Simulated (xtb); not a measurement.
**C2H5FOSi (SMILES O=CC[SiH2]F): GFN2-xTB**

Aim: the vertical ionisation energy of C2H5FOSi at GFN2-xTB, from 2 runs. 

The calculation is run with xtb 6.7.1.

17 further runs of the same task are left out: 17 set aside as unsound or not needed.

## 1. Starting point

C2H5FOSi has 10 atoms, charge 0, and is taken as a singlet. As SMILES, `O=CC[SiH2]F`. Geometry: relaxed at GFN2-xTB. This is one conformer, not always the lowest.

Bond lengths: O1–C2 1.202 Å, C2–C3 1.480 Å, C3–Si4 1.914 Å, Si4–F5 1.611 Å, C2–H6 1.109 Å, C3–H7 1.089 Å, C3–H8 1.091 Å, Si4–H9 1.451 Å, Si4–H10 1.455 Å. Some angles: O1–C2–C3 125.5°, C2–C3–Si4 109.3°, C3–Si4–F5 104.9°, O1–C2–H6 120.6°, C3–C2–H6 113.8°, C2–C3–H7 110.8°, C2–C3–H8 110.0°, Si4–C3–H7 109.2°, Si4–C3–H8 108.1°, C3–Si4–H9 112.2°.

## 2. Energy and gradient at GFN2-xTB

Input file detailed.inp:

```
$chrg 0
$spin 0
$end
```

Input file mol.xyz:

```xyz
10
C2H5FOSi
O     -0.83593    -1.26618     1.84665
C      0.09963    -0.67256     1.38158
C      0.45314    -0.61443    -0.05427
Si    -0.41845     0.88705    -0.85925
F      0.14295     0.93069    -2.36835
H      0.76554    -0.06941     2.03128
H      1.52994    -0.51521    -0.18307
H      0.10827    -1.51715    -0.55983
H     -1.85152     0.69373    -0.97283
H      0.00642     2.14348    -0.26190
```

Launch:

```
$ xtb --input detailed.inp --grad --gfn 2 -P 1 -- mol.xyz > xtb.out 2> xtb.err
```

The program printed:

```text
* xtb version 6.7.1
[...]
          :  # basis functions                  31          :
[...]
          :  # electrons                        30          :
[...]
          :  Hamiltonian                  GFN2-xTB          :
[...]
          :  net charge                          0          :
          :  unpaired electrons                  0          :
[...]
   *** convergence criteria satisfied after 12 iterations ***
[...]
         ::                     SUMMARY                     ::
         :::::::::::::::::::::::::::::::::::::::::::::::::::::
         :: total energy             -17.399582083189 Eh    ::
         :: gradient norm              0.000550544747 Eh/a0 ::
         :: HOMO-LUMO gap              3.878457852073 eV    ::
         ::.................................................::
         :: SCC energy               -17.547725748021 Eh    ::
         :: -> isotropic ES            0.050524447185 Eh    ::
         :: -> anisotropic ES          0.001578604872 Eh    ::
         :: -> anisotropic XC          0.001836976752 Eh    ::
         :: -> dispersion             -0.005234715082 Eh    ::
         :: repulsion energy           0.148143664832 Eh    ::
         :: add. restraining           0.000000000000 Eh    ::
         :: total charge               0.000000000000 e     ::
         :::::::::::::::::::::::::::::::::::::::::::::::::::::
[...]
        15        2.0000           -0.4057815             -11.0419 (HOMO)
        16                         -0.2632507              -7.1634 (LUMO)
[...]
     #   Z          covCN         q      C6AA      α(0)
     1   8          0.856    -0.349    20.696     6.099
     2   6          2.792     0.204    23.666     7.969
     3   6          3.700    -0.181    24.212     7.037
     4  14          3.456     0.559   101.187    19.584
     5   9          0.705    -0.264    11.931     4.079
     6   1          0.922     0.004     2.987     2.703
     7   1          0.925     0.056     2.252     2.347
     8   1          0.924     0.068     2.107     2.270
     9   1          0.922    -0.043     3.929     3.100
    10   1          0.921    -0.053     4.177     3.196
[...]
     #   Z sym  total        # sym  WBO       # sym  WBO       # sym  WBO
 ---------------------------------------------------------------------------
     1   8      2.077 --     2      1.881
     2   6      3.926 --     1      1.881     3      1.075     6      0.934
     3   6      3.985 --     2      1.075     7      0.965     8      0.963
                             4      0.809
     4  14      3.767 --     5      1.102     9      0.890    10      0.890
                             3      0.809
     5   9      1.202 --     4      1.102
     6   1      1.000 --     2      0.934
     7   1      0.997 --     3      0.965
     8   1      0.995 --     3      0.963
     9   1      0.998 --     4      0.890
    10   1      0.997 --     4      0.890
 ---------------------------------------------------------------------------
[...]
molecular dipole:
                 x           y           z       tot (Debye)
 q only:        0.253       0.736      -0.362
   full:        0.512       0.581      -0.185       2.023
molecular quadrupole (traceless):
[...]
          | TOTAL ENERGY              -17.399582083189 Eh   |
          | GRADIENT NORM               0.000550544747 Eh/α |
          | HOMO-LUMO GAP               3.878457852073 eV   |
           -------------------------------------------------
[...]
```

Standard error:

```text
normal termination of xtb
```

Wall time 0.021 s (1 thread of Arm Neoverse V1, shared host).

## 3. The doublet cation

Input file coord:

```
$coord
     -1.579678759358     -2.392733424479      3.489662748040  o
      0.188273413796     -1.270954202378      2.610807819260  c
      0.856310496113     -1.161104422754     -0.102555436783  c
     -0.790755896850      1.676281558849     -1.623747172585  si
      0.270136349515      1.758749206928     -4.475532867257  f
      1.446660937446     -0.131165890310      3.838562882430  h
      2.891167587110     -0.973605796668     -0.345952161635  h
      0.204600647513     -2.866997989976     -1.057925376349  h
     -3.498865714267      1.310959704437     -1.838382265820  h
      0.012132041720      4.050590153613     -0.494919272039  h
$end
```

Launch:

```
$ xtb coord --chrg 1 --uhf 1 --gfn2 --grad --json -P 1 > xtb.out 2> xtb.err
```

The program printed:

```text
* xtb version 6.7.1
[...]
          :  # basis functions                  31          :
[...]
          :  # electrons                        29          :
[...]
          :  Hamiltonian                  GFN2-xTB          :
[...]
          :  net charge                          1          :
          :  unpaired electrons                  1          :
[...]
   *** convergence criteria satisfied after 19 iterations ***
[...]
         ::                     SUMMARY                     ::
         :::::::::::::::::::::::::::::::::::::::::::::::::::::
         :: total energy             -16.868284837788 Eh    ::
         :: gradient norm              0.058595988034 Eh/a0 ::
         :: HOMO-LUMO gap              3.832506116021 eV    ::
         ::.................................................::
         :: SCC energy               -17.016428502616 Eh    ::
         :: -> isotropic ES            0.140504210282 Eh    ::
         :: -> anisotropic ES         -0.006016214574 Eh    ::
         :: -> anisotropic XC          0.003730890310 Eh    ::
         :: -> dispersion             -0.004189418649 Eh    ::
         :: repulsion energy           0.148143664828 Eh    ::
         :: add. restraining           0.000000000000 Eh    ::
         :: total charge               1.000000000000 e     ::
         :::::::::::::::::::::::::::::::::::::::::::::::::::::
[...]
        15        1.1862           -0.6452158             -17.5572 (HOMO)
        16                         -0.5043738             -13.7247 (LUMO)
[...]
     #   Z          covCN         q      C6AA      α(0)
     1   8          0.856    -0.106    16.608     5.464
     2   6          2.792     0.214    23.479     7.937
     3   6          3.700    -0.153    23.642     6.953
     4  14          3.456     0.599   100.176    19.486
     5   9          0.705    -0.175    10.996     3.915
     6   1          0.922     0.186     1.174     1.694
     7   1          0.925     0.142     1.447     1.881
     8   1          0.924     0.150     1.389     1.843
     9   1          0.922     0.082     1.958     2.189
    10   1          0.921     0.062     2.181     2.309
[...]
     #   Z sym  total        # sym  WBO       # sym  WBO       # sym  WBO
 ---------------------------------------------------------------------------
     1   8      2.260 --     2      1.949     3      0.135
     2   6      3.874 --     1      1.949     3      1.043     6      0.815
     3   6      3.838 --     2      1.043     7      0.940     8      0.931
                             4      0.682     1      0.135
     4  14      3.608 --     5      1.207    10      0.808     9      0.784
                             3      0.682
     5   9      1.318 --     4      1.207
     6   1      0.911 --     2      0.815
     7   1      0.978 --     3      0.940
     8   1      0.972 --     3      0.931
     9   1      0.907 --     4      0.784
    10   1      0.898 --     4      0.808
 ---------------------------------------------------------------------------
[...]
molecular dipole:
                 x           y           z       tot (Debye)
 q only:       -0.021       0.620       0.339
   full:        0.168       0.428       0.575       1.872
molecular quadrupole (traceless):
[...]
          | TOTAL ENERGY              -16.868284837788 Eh   |
          | GRADIENT NORM               0.058595988034 Eh/α |
          | HOMO-LUMO GAP               3.832506116021 eV   |
           -------------------------------------------------
[...]
```

Standard error:

```text
normal termination of xtb
```

Run time: 0.026 s. Hardware: 1 thread of Arm Neoverse V1, shared host.

## 4. Results

Level: GFN2-xTB.

| quantity | value |
| --- | --- |
| singlet C2H5FOSi: total energy | -17.39958 Eh |
| singlet C2H5FOSi: dipole moment | 2.02 D |
| singlet C2H5FOSi: HOMO energy | -11.04 eV |
| singlet C2H5FOSi: LUMO energy | -7.16 eV |
| singlet C2H5FOSi: HOMO–LUMO gap | 3.88 eV |
| singlet C2H5FOSi: dispersion energy | -13.74 kJ/mol |
| singlet C2H5FOSi: largest force on an atom | 0.020 eV/Å |
| singlet C2H5FOSi: mean polarisability (D4 model) | 58.4 bohr³ |
| doublet cation: total energy | -16.86828 Eh |
| doublet cation: HOMO energy (partly filled) | -17.56 eV |
| doublet cation: LUMO energy | -13.72 eV |
| doublet cation: dispersion energy | -11.00 kJ/mol |
| doublet cation: largest force on an atom | 1.696 eV/Å |
| doublet cation: mean polarisability (D4 model) | 53.7 bohr³ |
| vertical ionisation energy (to the doublet cation) | 14.457 eV |

Removing an electron at fixed nuclei costs 14.46 eV (1395 kJ/mol). No empirical shift is applied, and without it xTB methods put this difference several eV too high.
